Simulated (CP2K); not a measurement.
# KI (Potassium Iodide) at BLYP-D3(BJ)/DZVP-MOLOPT-SR-GTH (core potential)

What is the vertical singlet–triplet gap of KI (Potassium Iodide) at BLYP-D3(BJ)/DZVP-MOLOPT-SR-GTH (core potential)? 

The results are computed with CP2K 2026.2.

1 further run of the same task is left out (set aside as unsound or not needed).

## Step 1: The system as given

KI: 2 atoms, total charge 0, spin state singlet. As SMILES, `[K][I]`. The bond length is the measured one.

Bond lengths: K1–I2 3.048 Å.

## Step 2: A single-point energy at BLYP-D3(BJ)/DZVP-MOLOPT-SR-GTH (core potential)

Contents of molecule.xyz:

```xyz
2

K      0.000000     0.000000     0.000000
I      0.000000     0.000000     3.047844
```

Contents of run.inp:

```
&GLOBAL
  PROJECT_NAME run
  RUN_TYPE ENERGY
  PRINT_LEVEL MEDIUM
&END
&FORCE_EVAL
  METHOD QS
  &DFT
    BASIS_SET_FILE_NAME BASIS_MOLOPT
    POTENTIAL_FILE_NAME GTH_POTENTIALS
    &QS
      METHOD GPW
      EPS_DEFAULT 1.0E-10
    &END
    &MGRID
      CUTOFF 400
      REL_CUTOFF 50
      NGRIDS 4
    &END
    ! no periodic images
    &POISSON
      PERIODIC NONE
      POISSON_SOLVER MULTIPOLE
    &END
    ! self-consistent field
    &SCF
      SCF_GUESS ATOMIC
      EPS_SCF 1.0E-06
      MAX_SCF 30
      &OT
        MINIMIZER DIIS
        PRECONDITIONER FULL_ALL
      &END
      &OUTER_SCF
        EPS_SCF 1.0E-06
        MAX_SCF 8
      &END
    &END
    &XC
      &XC_FUNCTIONAL BLYP
      &END
      &VDW_POTENTIAL
        POTENTIAL_TYPE PAIR_POTENTIAL
        &PAIR_POTENTIAL
          TYPE DFTD3(BJ)
          PARAMETER_FILE_NAME dftd3.dat
          REFERENCE_FUNCTIONAL BLYP
          R_CUTOFF 15
        &END
      &END
    &END
    ! extra output
    &PRINT
      &MOMENTS
        PERIODIC F
        REFERENCE COM
        MAX_MOMENT 1
      &END
      &MO_CUBES
        NLUMO 1
        NHOMO -1
        WRITE_CUBE F
      &END
      &HIRSHFELD OFF
      &END
    &END
  &END
  ! atoms, cell and kinds
  &SUBSYS
    &CELL
      ABC 9.4 9.4 12.4
      PERIODIC NONE
    &END
    &TOPOLOGY
      COORD_FILE_NAME molecule.xyz
      COORD_FILE_FORMAT XYZ
      &CENTER_COORDINATES
      &END
    &END
    &KIND K
      BASIS_SET DZVP-MOLOPT-SR-GTH-q9
      POTENTIAL GTH-BLYP-q9
    &END
    &KIND I
      BASIS_SET DZVP-MOLOPT-SR-GTH-q7
      POTENTIAL GTH-BLYP-q7
    &END
  &END
&END
```

The run is started by

```sh
$ OMP_NUM_THREADS=1 cp2k.psmp -i run.inp -o run.out
```

The log of the run, cut to the lines that bear on the results:

```text
CP2K| version string:                                       CP2K version 2026.2
[...]
 GLOBAL| Method name                                                        CP2K
[...]
 GLOBAL| Run type                                                         ENERGY
[...]
 DFT| Spin restricted Kohn-Sham (RKS) calculation                            RKS
 DFT| Multiplicity                                                             1
[...]
 DFT| Charge                                                                   0
[...]
 FUNCTIONAL| BECKE88:
 FUNCTIONAL| LYP:
[...]
 QS| Method:                                                                 GPW
[...]
 QS| Density cutoff [a.u.]:                                                200.0
[...]
 QS| Relative density cutoff [a.u.]:                                        25.0
[...]
                             - Atoms:                                          2
[...]
                             - Spherical basis functions:                     27
[...]
 Number of electrons:                                                         16
[...]
     1 OT DIIS     0.15E+00    0.9     0.28547585       -39.1060323820 -3.91E+01
[...]
    18 OT DIIS     0.15E+00    1.0     0.00000060       -39.6868880346 -6.31E-11
  *** SCF run converged in    18 steps ***
[...]
  Overlap energy of the core charge distribution:               0.00000000000000
  Self energy of the core charge distribution:                -81.80748961442467
  Core Hamiltonian energy:                                     18.43419296635018
  Hartree energy:                                              30.22966662235504
  Exchange-correlation energy:                                 -6.54038563435514
  Dispersion energy:                                           -0.00287237456489
  Total energy:                                               -39.68688803463948
[...]
                     Mulliken Population Analysis
 #  Atom  Element  Kind  Atomic population                           Net charge
       1     K        1          8.424654                              0.575346
       2     I        2          7.575346                             -0.575346
 # Total charge                             16.000000                  0.000000
[...]
  Dipole moment [Debye]
    X=  0.1089349E-05 Y= -0.4042014E-06 Z= -0.1015676E+02  Total=     10.1567628
[...]
 HOMO - LUMO gap [eV] :    2.306761
 ENERGY| Total FORCE_EVAL ( QS ) energy [hartree]            -39.686888034639480
[...]
```

It took 19 s on 1 thread of Arm Neoverse V2, shared host; peak memory 0.9 GiB.

## Step 3: The triplet

Contents of run.inp:

```
&GLOBAL
    PROJECT run
    RUN_TYPE ENERGY
    PRINT_LEVEL MEDIUM
&END GLOBAL
&FORCE_EVAL
    METHOD QUICKSTEP
    &DFT
        BASIS_SET_FILE_NAME BASIS_MOLOPT
        POTENTIAL_FILE_NAME GTH_POTENTIALS
        CHARGE 0
        MULTIPLICITY 3
        UKS T
        &QS
            METHOD GPW
            EPS_DEFAULT 1.0E-10
        &END QS
        &MGRID
            CUTOFF 400
            REL_CUTOFF 50
            NGRIDS 4
        &END MGRID
        &POISSON
            PERIODIC NONE
            POISSON_SOLVER MULTIPOLE
        &END POISSON
        ! self-consistent field
        &SCF
            SCF_GUESS ATOMIC
            EPS_SCF 1.0E-06
            MAX_SCF 50
            &OT ON
                MINIMIZER DIIS
                PRECONDITIONER FULL_SINGLE_INVERSE
            &END OT
            &OUTER_SCF
                EPS_SCF 1.0E-06
                MAX_SCF 10
            &END OUTER_SCF
        &END SCF
        &XC
            &XC_FUNCTIONAL BLYP
            &END XC_FUNCTIONAL
            &VDW_POTENTIAL
                POTENTIAL_TYPE PAIR_POTENTIAL
                &PAIR_POTENTIAL
                    TYPE DFTD3(BJ)
                    PARAMETER_FILE_NAME dftd3.dat
                    REFERENCE_FUNCTIONAL BLYP
                    R_CUTOFF 15
                &END PAIR_POTENTIAL
            &END VDW_POTENTIAL
        &END XC
        &PRINT
            &MOMENTS
                PERIODIC F
                REFERENCE COM
                MAX_MOMENT 1
            &END MOMENTS
            &MO_CUBES
                NLUMO 5
                NHOMO -1
                WRITE_CUBE F
            &END MO_CUBES
            &HIRSHFELD OFF
            &END HIRSHFELD
        &END PRINT
    &END DFT
    ! structure
    &SUBSYS
        &CELL
            ABC [angstrom] 9.4 9.4 12.4
            PERIODIC NONE
        &END CELL
        &COORD
            SCALED T
            K    0.50000000   0.50000000   0.37710306
            I    0.50000000   0.50000000   0.62289694
        &END COORD
        &KIND K
            BASIS_SET DZVP-MOLOPT-SR-GTH-q9
            POTENTIAL GTH-BLYP-q9
        &END KIND
        &KIND I
            BASIS_SET DZVP-MOLOPT-SR-GTH-q7
            POTENTIAL GTH-BLYP-q7
        &END KIND
    &END SUBSYS
&END FORCE_EVAL
```

The run is started by

```sh
$ OMP_NUM_THREADS=1 cp2k.psmp -i run.inp > run.out 2>&1
```

The log of the run, cut to the lines that bear on the results:

```text
CP2K| version string:                                       CP2K version 2026.2
[...]
 GLOBAL| Method name                                                        CP2K
[...]
 GLOBAL| Run type                                                         ENERGY
[...]
 DFT| Spin unrestricted (spin-polarized) Kohn-Sham calculation               UKS
 DFT| Multiplicity                                                             3
[...]
 DFT| Charge                                                                   0
[...]
 FUNCTIONAL| BECKE88:
 FUNCTIONAL| LYP:
[...]
 QS| Method:                                                                 GPW
[...]
 QS| Density cutoff [a.u.]:                                                200.0
[...]
 QS| Relative density cutoff [a.u.]:                                        25.0
[...]
                             - Atoms:                                          2
[...]
                             - Spherical basis functions:                     27
[...]
 Number of electrons:                                                          9
[...]
     1 OT DIIS     0.80E-01    1.8     0.10376560       -39.0229615704 -3.90E+01
[...]
    46 OT DIIS     0.80E-01    2.0     0.00000084       -39.5510941977 -5.21E-10
  *** SCF run converged in    46 steps ***
[...]
  Overlap energy of the core charge distribution:               0.00000000000000
  Self energy of the core charge distribution:                -81.80748961442467
  Core Hamiltonian energy:                                     18.42848088042615
  Hartree energy:                                              30.27722253392950
  Exchange-correlation energy:                                 -6.44643562307428
  Dispersion energy:                                           -0.00287237454408
  Total energy:                                               -39.55109419768738
[...]
                     Mulliken Population Analysis
 #  Atom  Element  Kind  Atomic population (alpha,beta) Net charge  Spin moment
       1     K        1         5.068344     4.056600    -0.124945     1.011744
       2     I        2         3.931656     2.943400     0.124945     0.988256
 # Total charge and spin        9.000000     7.000000    -0.000000     2.000000
[...]
  Dipole moment [Debye]
    X= -0.1558700E-03 Y=  0.1257216E-03 Z=  0.2576808E+01  Total=      2.5768085
[...]
 HOMO - LUMO gap [eV] :    0.094911
 ENERGY| Total FORCE_EVAL ( QS ) energy [hartree]            -39.551094197687377
[...]
```

Run time: 4.9 min. Hardware: 1 thread of Arm Neoverse V2, shared host; peak memory 1.1 GiB.

## Step 4: Summary of results

At BLYP-D3(BJ)/DZVP-MOLOPT-SR-GTH (core potential):

| quantity | value |
| --- | --- |
| singlet: total energy | -39.68689 Eh |
| singlet: dipole moment | 10.16 D |
| singlet: HOMO energy | -4.17 eV |
| singlet: LUMO energy | -1.86 eV |
| singlet: HOMO–LUMO gap | 2.31 eV |
| singlet: dispersion energy | -7.54 kJ/mol |
| triplet: total energy | -39.55109 Eh |
| triplet: dipole moment | 2.58 D |
| triplet: HOMO energy (highest over α and β) | -1.69 eV |
| triplet: dispersion energy | -7.54 kJ/mol |
| triplet: ⟨S²⟩ | 2.002 |
| vertical energy of the triplet above the singlet | 3.695 eV |

**Reading.** At this shape the triplet lies 3.70 eV (85 kcal/mol) above the singlet.
